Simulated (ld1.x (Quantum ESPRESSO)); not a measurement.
# Pseudopotential generation for bromine: RRKJ, LDA (PW92)

Aim: build the potential from the settings below, then test how well it stands in for the atom: other configurations, scattering, ghost states and the plane-wave cutoff that it needs.

The numbers are computed with ld1.x (Quantum ESPRESSO) 7.5 (LDA (PW92), scalar-relativistic, spin-unpolarised reference atom).

## Step 1: The atom and the settings

Typed settings, in words:

```
element                 : bromine (Br, Z = 35)
type                    : norm-conserving RRKJ (Kleinman–Bylander form)
frozen core             : [Ar]
valence charge          : 17
reference configuration : 3d10 4s2 4p5
partial waves           : 4p (bound): rc 1.70 bohr; 3d (bound): rc 0.70 bohr; 4s (bound): rc 1.10 bohr
local potential         : the s channel
core correction         : not asked for
```

## Step 2: The generation run

File Br.in:

```
 &input
   title='Br', zed=35., rel=1, dft='PW', iswitch=3,
   config='[Ar] 3d10 4s2 4p5',
   nld=3, rlderiv=1.85, eminld=-7.0, emaxld=5.0, deld=0.02
 /
 &inputp
   pseudotype=2, tm=.false., rho0=0.005, lloc=0,
   nlcc=.false.,
   file_pseudopw='Br.UPF', file_wfcaegen='ae.wfc', file_wfcncgen='nc.wfc', file_beta='beta', file_chi='chi'
 /
3
4P  2  1   5.00   0.00  1.70  1.70  0.0
3D  3  2  10.00   0.00  0.70  0.70  0.0
4S  1  0   2.00   0.00  1.10  1.10  0.0
 &test
   configts(1)='3d10 4s2 4p5'
 /
```

On the command line:

```bash
$ ld1.x < Br.in > Br.out
```

Output in Br.out (without the banner and most projector matrices):

```text
     Program LD1 v.7.5
     --------------------------- All-electron run ----------------------------

     Br
     scalar relativistic calculation

     atomic number is 35.00
     dft =PW   lsd =0 sic =0 latt =0  beta=0.20 tr2=1.0E-14
     Exchange-correlation= PW
                           (   1   4   0   0   0   0   0)
     mesh =1213 r(mesh) =  98.95369 a.u. xmin = -7.00 dx = 0.01250
     1 Ry =  13.60569312 eV, c = 137.03599908

     n l     nl                  e(Ry)          e(Ha)          e(eV)
     1 0     1S 1( 2.00)      -977.2323      -488.6162    -13295.9230
     2 0     2S 1( 2.00)      -127.1924       -63.5962     -1730.5412
     2 1     2P 1( 6.00)      -112.2948       -56.1474     -1527.8491
     3 0     3S 1( 2.00)       -17.4334        -8.7167      -237.1933
     3 1     3P 1( 6.00)       -12.7305        -6.3652      -173.2070
     3 2     3D 1(10.00)        -4.9243        -2.4621       -66.9981
     4 0     4S 1( 2.00)        -1.4935        -0.7467       -20.3201
     4 1     4P 1( 5.00)        -0.5882        -0.2941        -8.0025

     final scf error:  6.0E-15 reached in  28 iterations

     Etot =   -5206.230783 Ry,   -2603.115391 Ha,  -70834.378358 eV

     Ekin =    5317.037020 Ry,    2658.518510 Ha,   72341.974020 eV
     Encl =  -12560.636766 Ry,   -6280.318383 Ha, -170896.169273 eV
     Eh   =    2214.854159 Ry,    1107.427080 Ha,   30134.626002 eV
     Exc  =    -177.485196 Ry,     -88.742598 Ha,   -2414.809107 eV

     normalization and overlap integrals

     s(1S/1S) =  1.000000  <r> =   0.0428  <r2> =    0.0025  r(max) =   0.0279
     s(2S/2S) =  1.000000  <r> =   0.1898  <r2> =    0.0425  r(max) =   0.1604
     s(2P/2P) =  1.000000  <r> =   0.1656  <r2> =    0.0336  r(max) =   0.1280
     s(3S/3S) =  1.000000  <r> =   0.5526  <r2> =    0.3514  r(max) =   0.4817
     s(3P/3P) =  1.000000  <r> =   0.5649  <r2> =    0.3742  r(max) =   0.4817
     s(3D/3D) =  1.000000  <r> =   0.5909  <r2> =    0.4336  r(max) =   0.4305
     s(4S/4S) =  1.000000  <r> =   1.6697  <r2> =    3.2053  r(max) =   1.4115
     s(4P/4P) =  1.000000  <r> =   2.1027  <r2> =    5.2238  r(max) =   1.6606

     ------------------------ End of All-electron run ------------------------

     --------------------- Generating NC pseudopotential ---------------------

      Generating local pot.: lloc=0, matching radius rcloc =   1.1000

      Wfc   4P  rcut= 1.681  Estimated cut-off energy=       61.46 Ry
      This function has    0 nodes for 0 < r <    1.681

      Wfc   3D  rcut= 0.701  Estimated cut-off energy=      475.89 Ry
      This function has    0 nodes for 0 < r <    0.701

     ------------------- End of pseudopotential generation -------------------

     [... the all-electron block is printed once more ...]


     Computing logarithmic derivative in   1.84674

       Warning: n=3, l=2 expected 0 nodes, found 1
       Setting wfc to zero for this iteration
       (This warning will only be printed once per wavefunction)

     Computing logarithmic derivative in   1.84674
     Computing the partial wave expansion
       no projector for channel:   0
     R is outside the sphere for l=    1 j= 0.00
     R is outside the sphere for l=    2 j= 0.00

     ---------------------- Testing the pseudopotential ----------------------

     Br
     scalar relativistic calculation

     atomic number is 35.00   valence charge is 17.00
     dft =PW   lsd =0 sic =0 latt =0  beta=0.20 tr2=1.0E-14
     mesh =1213 r(mesh) =  98.95369 xmin = -7.00 dx = 0.01250

     n l     nl             e AE (Ry)        e PS (Ry)    De AE-PS (Ry)
     3 2     3D   1(10.00)       -4.92427       -4.92428        0.00001
     1 0     4S   1( 2.00)       -1.49350       -1.49348       -0.00002
     2 1     4P   1( 5.00)       -0.58817       -0.58818        0.00000

     eps = 8.5E-15  iter = 19

     Etot =   -5206.230783 Ry,   -2603.115391 Ha,  -70834.378358 eV
     Etotps =  -302.605409 Ry,    -151.302705 Ha,   -4117.156333 eV

     Ekin =     381.691119 Ry,     190.845560 Ha,    5193.172239 eV
     Encl =    -503.392572 Ry,    -251.696286 Ha,   -6849.004860 eV
     Ehrt =     257.031920 Ry,     128.515960 Ha,    3497.097424 eV
     Ecxc =     -30.314007 Ry,     -15.157004 Ha,    -412.443078 eV
     Epseu=    -407.621869 Ry,    -203.810934 Ha,   -5545.978058 eV

     ---------------------- End of pseudopotential test ----------------------
```

Run time: 3.3 s. Hardware: 1 thread of Intel Xeon 6975P-C, shared host. (Generation and the later configuration tests together.)

All-electron and pseudo partial waves u(r) = r·R(r), from the program's wave files:

```
r (bohr)    4p AE   4p PS
   0.085   0.2060  0.0009
   0.170   0.0886  0.0043
   0.255  -0.1507  0.0120
   0.340  -0.3054  0.0268
   0.425  -0.3401  0.0513
   0.510  -0.2833  0.0878
   0.595  -0.1731  0.1369
   0.680  -0.0387  0.1981
   0.765   0.1001  0.2690
   0.850   0.2317  0.3458
   0.935   0.3498  0.4240
   1.020   0.4514  0.4988
   1.105   0.5358  0.5662
   1.190   0.6038  0.6234
   1.275   0.6564  0.6689
   1.360   0.6953  0.7026
   1.445   0.7220  0.7256
   1.530   0.7384  0.7395
   1.615   0.7460  0.7461
   1.700   0.7463  0.7463
   1.785   0.7405  0.7405
   1.870   0.7298  0.7298
   1.955   0.7152  0.7152
   2.040   0.6975  0.6975
   2.125   0.6774  0.6774
   2.210   0.6557  0.6557
```

## Step 3: Testing the new file in other configurations

File Br.test.in:

```
 &input
   title='Br', zed=35., rel=1, dft='PW', iswitch=2,
   config='[Ar] 3d10 4s2 4p5'
 /
 &test
   file_pseudo='Br.UPF', nconf=10,
   configts(1)='3d10 4s2 4p5',
   configts(2)='3d10 4s2 4p4',
   configts(3)='3d10 4s2 4p3',
   configts(4)='3d10 4s2 4p2',
   configts(5)='3d10 4s1 4p6',
   configts(6)='3d9 4s2 4p5',
   configts(7)='3d10 4s2 4p5.3',
   configts(8)='3d10 4s2 4p4.5',
   configts(9)='3d10 4s2 4p5', lsdts(9)=1,
   configts(10)='3d10 4s2 4p4', lsdts(10)=1
 /
```

On the command line:

```bash
$ ld1.x < Br.test.in > Br.test.out
```

Br.test.out, the pseudopotential blocks, each with the warnings that came before it:

```text
     Warning: n=3, l=2 expected 0 nodes, found 1
     ---------------------- Testing the pseudopotential ----------------------

     Br
     scalar relativistic calculation

     atomic number is 35.00   valence charge is 17.00
     dft =PW   lsd =0 sic =0 latt =0  beta=0.20 tr2=1.0E-14
     mesh =1213 r(mesh) =  98.95369 xmin = -7.00 dx = 0.01250

     n l     nl             e AE (Ry)        e PS (Ry)    De AE-PS (Ry)
     3 2     3D   1(10.00)       -4.92427       -4.92428        0.00001
     1 0     4S   1( 2.00)       -1.49350       -1.49348       -0.00002
     2 1     4P   1( 5.00)       -0.58817       -0.58818        0.00000

     eps = 9.8E-15  iter = 19

     Etot =   -5206.230783 Ry,   -2603.115391 Ha,  -70834.378358 eV
     Etotps =  -302.605409 Ry,    -151.302704 Ha,   -4117.156327 eV

     Ekin =     381.691122 Ry,     190.845561 Ha,    5193.172271 eV
     Encl =    -503.392572 Ry,    -251.696286 Ha,   -6849.004851 eV
     Ehrt =     257.031919 Ry,     128.515960 Ha,    3497.097417 eV
     Ecxc =     -30.314007 Ry,     -15.157004 Ha,    -412.443078 eV
     Epseu=    -407.621871 Ry,    -203.810935 Ha,   -5545.978086 eV

     ---------------------- End of pseudopotential test ----------------------

     ---------------------- Testing the pseudopotential ----------------------

     Br
     [...]
     n l     nl             e AE (Ry)        e PS (Ry)    De AE-PS (Ry)
     3 2     3D   1(10.00)       -5.74761       -5.74851        0.00090
     1 0     4S   1( 2.00)       -2.24845       -2.25164        0.00319
     2 1     4P   1( 4.00)       -1.29595       -1.29794        0.00200

     eps = 7.4E-15  iter = 16

     Etot =   -5205.297027 Ry,   -2602.648514 Ha,  -70821.673965 eV
     Etotps =  -301.670490 Ry,    -150.835245 Ha,   -4104.436105 eV
     dEtot_ae =       0.933756 Ry
     dEtot_ps =       0.934919 Ry,   Delta E=      -0.001163 Ry

     [...]
     ---------------------- End of pseudopotential test ----------------------

     ---------------------- Testing the pseudopotential ----------------------

     Br
     [...]
     n l     nl             e AE (Ry)        e PS (Ry)    De AE-PS (Ry)
     3 2     3D   1(10.00)       -6.69413       -6.68915       -0.00499
     1 0     4S   1( 2.00)       -3.09203       -3.09832        0.00629  !
     2 1     4P   1( 3.00)       -2.08953       -2.09262        0.00309

     eps = 4.8E-15  iter = 14

     Etot =   -5203.610901 Ry,   -2601.805451 Ha,  -70798.733053 eV
     Etotps =  -299.981296 Ry,    -149.990648 Ha,   -4081.453463 eV
     dEtot_ae =       2.619882 Ry
     dEtot_ps =       2.624112 Ry,   Delta E=      -0.004230 Ry

     [...]
     ---------------------- End of pseudopotential test ----------------------

     ---------------------- Testing the pseudopotential ----------------------

     Br
     [...]
     n l     nl             e AE (Ry)        e PS (Ry)    De AE-PS (Ry)
     3 2     3D   1(10.00)       -7.74412       -7.72019       -0.02393  !
     1 0     4S   1( 2.00)       -4.00557       -4.01199        0.00642  !
     2 1     4P   1( 2.00)       -2.95190       -2.95173       -0.00016

     eps = 5.7E-15  iter = 20

     Etot =   -5201.095810 Ry,   -2600.547905 Ha,  -70764.513492 eV
     Etotps =  -297.463754 Ry,    -148.731877 Ha,   -4047.200558 eV
     dEtot_ae =       5.134973 Ry
     dEtot_ps =       5.141654 Ry,   Delta E=      -0.006681 Ry

     [...]
     ---------------------- End of pseudopotential test ----------------------

     ---------------------- Testing the pseudopotential ----------------------

     Br
     [...]
     n l     nl             e AE (Ry)        e PS (Ry)    De AE-PS (Ry)
     3 2     3D   1(10.00)       -5.03623       -5.06646        0.03024  !
     1 0     4S   1( 1.00)       -1.55205       -1.55584        0.00379
     2 1     4P   1( 6.00)       -0.63158       -0.63283        0.00125

     eps = 7.8E-15  iter = 17

     Etot =   -5205.317840 Ry,   -2602.658920 Ha,  -70821.957134 eV
     Etotps =  -301.691225 Ry,    -150.845612 Ha,   -4104.718221 eV
     dEtot_ae =       0.912943 Ry
     dEtot_ps =       0.914184 Ry,   Delta E=      -0.001241 Ry

     [...]
     ---------------------- End of pseudopotential test ----------------------

     ---------------------- Testing the pseudopotential ----------------------

     Br
     [...]
     n l     nl             e AE (Ry)        e PS (Ry)    De AE-PS (Ry)
     3 2     3D   1( 9.00)       -6.69386       -6.91862        0.22476  !
     1 0     4S   1( 2.00)       -2.44630       -2.49306        0.04676  !
     2 1     4P   1( 5.00)       -1.42970       -1.42613       -0.00356

     eps = 9.8E-15  iter = 25

     Etot =   -5200.443782 Ry,   -2600.221891 Ha,  -70755.642200 eV
     Etotps =  -296.702691 Ry,    -148.351345 Ha,   -4036.845761 eV
     dEtot_ae =       5.787001 Ry
     dEtot_ps =       5.902718 Ry,   Delta E=      -0.115717 Ry

     [...]
     ---------------------- End of pseudopotential test ----------------------

     ---------------------- Testing the pseudopotential ----------------------

     Br
     [...]
     n l     nl             e AE (Ry)        e PS (Ry)    De AE-PS (Ry)
     3 2     3D   1(10.00)       -4.70623       -4.70545       -0.00078
     1 0     4S   1( 2.00)       -1.28899       -1.28831       -0.00068
     2 1     4P   1( 5.30)       -0.39674       -0.39633       -0.00041

     eps = 3.0E-15  iter = 21

     Etot =   -5206.378215 Ry,   -2603.189107 Ha,  -70836.384274 eV
     Etotps =  -302.752811 Ry,    -151.376406 Ha,   -4119.161842 eV
     dEtot_ae =      -0.147432 Ry
     dEtot_ps =      -0.147403 Ry,   Delta E=      -0.000029 Ry

     [...]
     ---------------------- End of pseudopotential test ----------------------

     ---------------------- Testing the pseudopotential ----------------------

     Br
     [...]
     n l     nl             e AE (Ry)        e PS (Ry)    De AE-PS (Ry)
     3 2     3D   1(10.00)       -5.31880       -5.31975        0.00095
     1 0     4S   1( 2.00)       -1.85826       -1.85972        0.00146
     2 1     4P   1( 4.50)       -0.92987       -0.93082        0.00095

     eps = 6.6E-15  iter = 17

     Etot =   -5205.852443 Ry,   -2602.926222 Ha,  -70829.230783 eV
     Etotps =  -302.226753 Ry,    -151.113377 Ha,   -4112.004457 eV
     dEtot_ae =       0.378340 Ry
     dEtot_ps =       0.378655 Ry,   Delta E=      -0.000316 Ry

     [...]
     ---------------------- End of pseudopotential test ----------------------

     ---------------------- Testing the pseudopotential ----------------------

     Br
     [...]
     n l     nl             e AE (Ry)        e PS (Ry)    De AE-PS (Ry)
     3 2     3D   1( 5.00)       -4.92703       -4.92604       -0.00099
     1 0     4S   1( 1.00)       -1.51702       -1.51803        0.00101
     2 1     4P   1( 3.00)       -0.61002       -0.61086        0.00084
     3 2     3D   2( 5.00)       -4.91781       -4.91811        0.00029
     1 0     4S   2( 1.00)       -1.46582       -1.46431       -0.00150
     2 1     4P   2( 2.00)       -0.56269       -0.56155       -0.00114

     eps = 8.6E-15  iter = 19

     Etot =   -5206.242598 Ry,   -2603.121299 Ha,  -70834.539110 eV
     Etotps =  -302.617721 Ry,    -151.308861 Ha,   -4117.323851 eV
     dEtot_ae =      -0.011815 Ry
     dEtot_ps =      -0.012313 Ry,   Delta E=       0.000498 Ry

     [...]
     ---------------------- End of pseudopotential test ----------------------

     ---------------------- Testing the pseudopotential ----------------------

     Br
     [...]
     n l     nl             e AE (Ry)        e PS (Ry)    De AE-PS (Ry)
     3 2     3D   1( 5.00)       -5.75076       -5.74810       -0.00266
     1 0     4S   1( 1.00)       -2.29768       -2.30250        0.00482
     2 1     4P   1( 3.00)       -1.34317       -1.34698        0.00382
     3 2     3D   2( 5.00)       -5.72995       -5.73067        0.00072
     1 0     4S   2( 1.00)       -2.18086       -2.17992       -0.00094
     2 1     4P   2( 1.00)       -1.23159       -1.22992       -0.00167

     eps = 5.6E-15  iter = 16

     Etot =   -5205.352399 Ry,   -2602.676200 Ha,  -70822.427344 eV
     Etotps =  -301.728611 Ry,    -150.864305 Ha,   -4105.226882 eV
     dEtot_ae =       0.878383 Ry
     dEtot_ps =       0.876798 Ry,   Delta E=       0.001585 Ry

     [...]
     ---------------------- End of pseudopotential test ----------------------
```

Excitation and ionisation energies from 3d10 4s2 4p5, with the error of the potential. Spin-polarised rows fill open shells by Hund's rule and count from the unpolarised reference. The frozen-core shift comes from a second all-electron run, not shown, with the core orbitals held at their reference shape; it is that run's ΔE less the relaxed one.

| valence configuration | charge | ΔE all-electron (eV) | error AE − PS (meV) | frozen-core shift (meV) |
| --- | --- | --- | --- | --- |
| 3d10 4s2 4p4 | +1 | 12.704 | -16 | +1.4 |
| 3d10 4s2 4p3 | +2 | 35.645 | -58 | +5.1 |
| 3d10 4s2 4p2 | +3 | 69.865 | -91 | +13 |
| 3d10 4s1 4p6 | 0 | 12.421 | -17 | +0.3 |
| 3d9 4s2 4p5 | +1 | 78.736 | -1574 | +455 |
| 3d10 4s2 4p5.3 | -0.3 | -2.006 | -0.4 | -0.2 |
| 3d10 4s2 4p4.5 | +0.5 | 5.148 | -4.3 | +0.6 |
| 3d10 4s2 4p5 (spin-polarised) | 0 | -0.161 | +6.8 | +0.1 |
| 3d10 4s2 4p4 (spin-polarised) | +1 | 11.951 | +22 | +1.9 |

## Step 4: Does it scatter like the atom?

Taken from the files of the generation run. The phase is arctan(r·u′/u) with u = r·R, unwrapped, with energies in Ry. A pole is an energy at which the radial function vanishes at the test radius. The pseudo phase is shifted by a multiple of π to meet the all-electron one at the reference energy. Levels narrower than the energy grid can be missing from the poles. The last column is the largest difference on the grid between −1 and +1 Ry.

| channel | radius (bohr) | reference (Ry) | poles AE | poles PS | window around the reference with phases within 0.05 rad (Ry) | largest difference near zero (rad) |
| --- | --- | --- | --- | --- | --- | --- |
| s | 1.85 | -1.49 | 1.16 | 0.99 | below 2.6 | 0.012 |
| p | 1.85 | -0.59 | 2.96 | 3.97 | below 3.1 | 0.026 |
| d | 1.85 | -4.92 | -4.88 | -4.88 | below -0.4 | 0.206 |

Phases (rad) along the scan:

| E (Ry) | d AE | d PS | s AE | s PS |
| --- | --- | --- | --- | --- |
| -7.00 | 1.359 | 1.360 | 1.315 | 1.313 |
| -6.48 | 1.348 | 1.349 | 1.298 | 1.296 |
| -5.96 | 1.332 | 1.333 | 1.277 | 1.275 |
| -5.44 | 1.298 | 1.300 | 1.250 | 1.248 |
| -4.92 | -1.367 | -1.367 | 1.215 | 1.213 |
| -4.40 | -1.781 | -1.779 | 1.167 | 1.164 |
| -3.88 | -1.815 | -1.811 | 1.096 | 1.092 |
| -3.36 | -1.839 | -1.833 | 0.981 | 0.975 |
| -2.84 | -1.863 | -1.856 | 0.766 | 0.759 |
| -2.32 | -1.891 | -1.881 | 0.308 | 0.302 |
| -1.80 | -1.925 | -1.910 | -0.459 | -0.460 |
| -1.28 | -1.969 | -1.947 | -1.007 | -1.007 |
| -0.76 | -2.029 | -1.994 | -1.264 | -1.267 |
| -0.24 | -2.116 | -2.058 | -1.399 | -1.404 |
| 0.28 | -2.255 | -2.150 | -1.482 | -1.490 |
| 0.80 | -2.495 | -2.289 | -1.540 | -1.552 |
| 1.32 | -2.931 | -2.515 | -1.583 | -1.601 |
| 1.84 | -3.540 | -2.888 | -1.619 | -1.646 |
| 2.36 | -4.013 | -3.397 | -1.651 | -1.691 |
| 2.88 | -4.278 | -3.846 | -1.681 | -1.745 |
| 3.40 | -4.430 | -4.134 | -1.710 | -1.821 |
| 3.92 | -4.525 | -4.307 | -1.741 | -1.962 |
| 4.44 | -4.592 | -4.418 | -1.776 | -2.386 |
| 4.96 | -4.641 | -4.494 | -1.816 | -3.816 |

## Step 5: Cutoff and ghost test in a Bessel basis

This step uses the generator's waves and projectors in a separate script. Basis: spherical Bessel functions vanishing at 20 bohr, q² up to the cutoff; potential fixed at the reference.

All-electron valence levels (Ry): 4p -0.5882, 3d -4.9243, 4s -1.4935. The lowest levels of each channel (Ry) by cutoff; the last column sums, over occupied levels, occupation times the distance from the level at 400 Ry. A positive value at high cutoff is not a bound level.

```
cutoff (Ry)     p #1     p #2     d #1     s #1    f #1  Σ f·Δε (mRy)
          8  -0.5336   0.0348   0.0716  -1.2304  0.1183       50751.9
         25  -0.5750   0.0340   0.0713  -1.3600  0.1183       50283.4
         50  -0.5881   0.0333   0.0713  -1.4684  0.1183       50000.7
        100  -6.1326  -0.5882   0.0500  -1.4887  0.1183       49746.6
        180  -8.2592  -0.5882  -3.7490  -1.4926  0.1183       11748.7
        400  -8.8129  -0.5882  -4.9237  -1.4934  0.1183           0.0
```

The sum stays within 10 mRy only somewhere over 300 Ry and within 1 mRy only somewhere over 300 Ry. The sum leaves out empty levels, which can need more. Ghost test: ghost state, bound below the all-electron valence or empty levels of the same l: p at -119.9 eV.

## Step 6: Outcome

```
                                                quantity                        value
               cutoffs for 10 and 1 mRy, occupied levels  over 300 Ry and over 300 Ry
                                            bound ghosts              p at -119.91 eV
         largest test error (AE − PS), unpolarised tests   -1574 meV, for 3d9 4s2 4p5
largest phase difference near zero energy, channels read                    0.206 rad
```

What this shows: A bound ghost (p) makes it unfit for use: electrons can fall into a state that the atom doesn't have. By total energies transferability is poor: the largest error is 1574 meV on 78.7 eV, for 3d9 4s2 4p5. That test lies far up in energy; among those under 40 eV, nearer to bonding, the largest error is 58 meV. The potential is very hard: the looser tolerance needs over 300 Ry. The slowest occupied level is 3d: taken alone it needs over 300 Ry to come within 1 mRy, against 180 Ry for 4s. Of the channels read, d scatters worst near zero energy, by up to 0.21 rad.
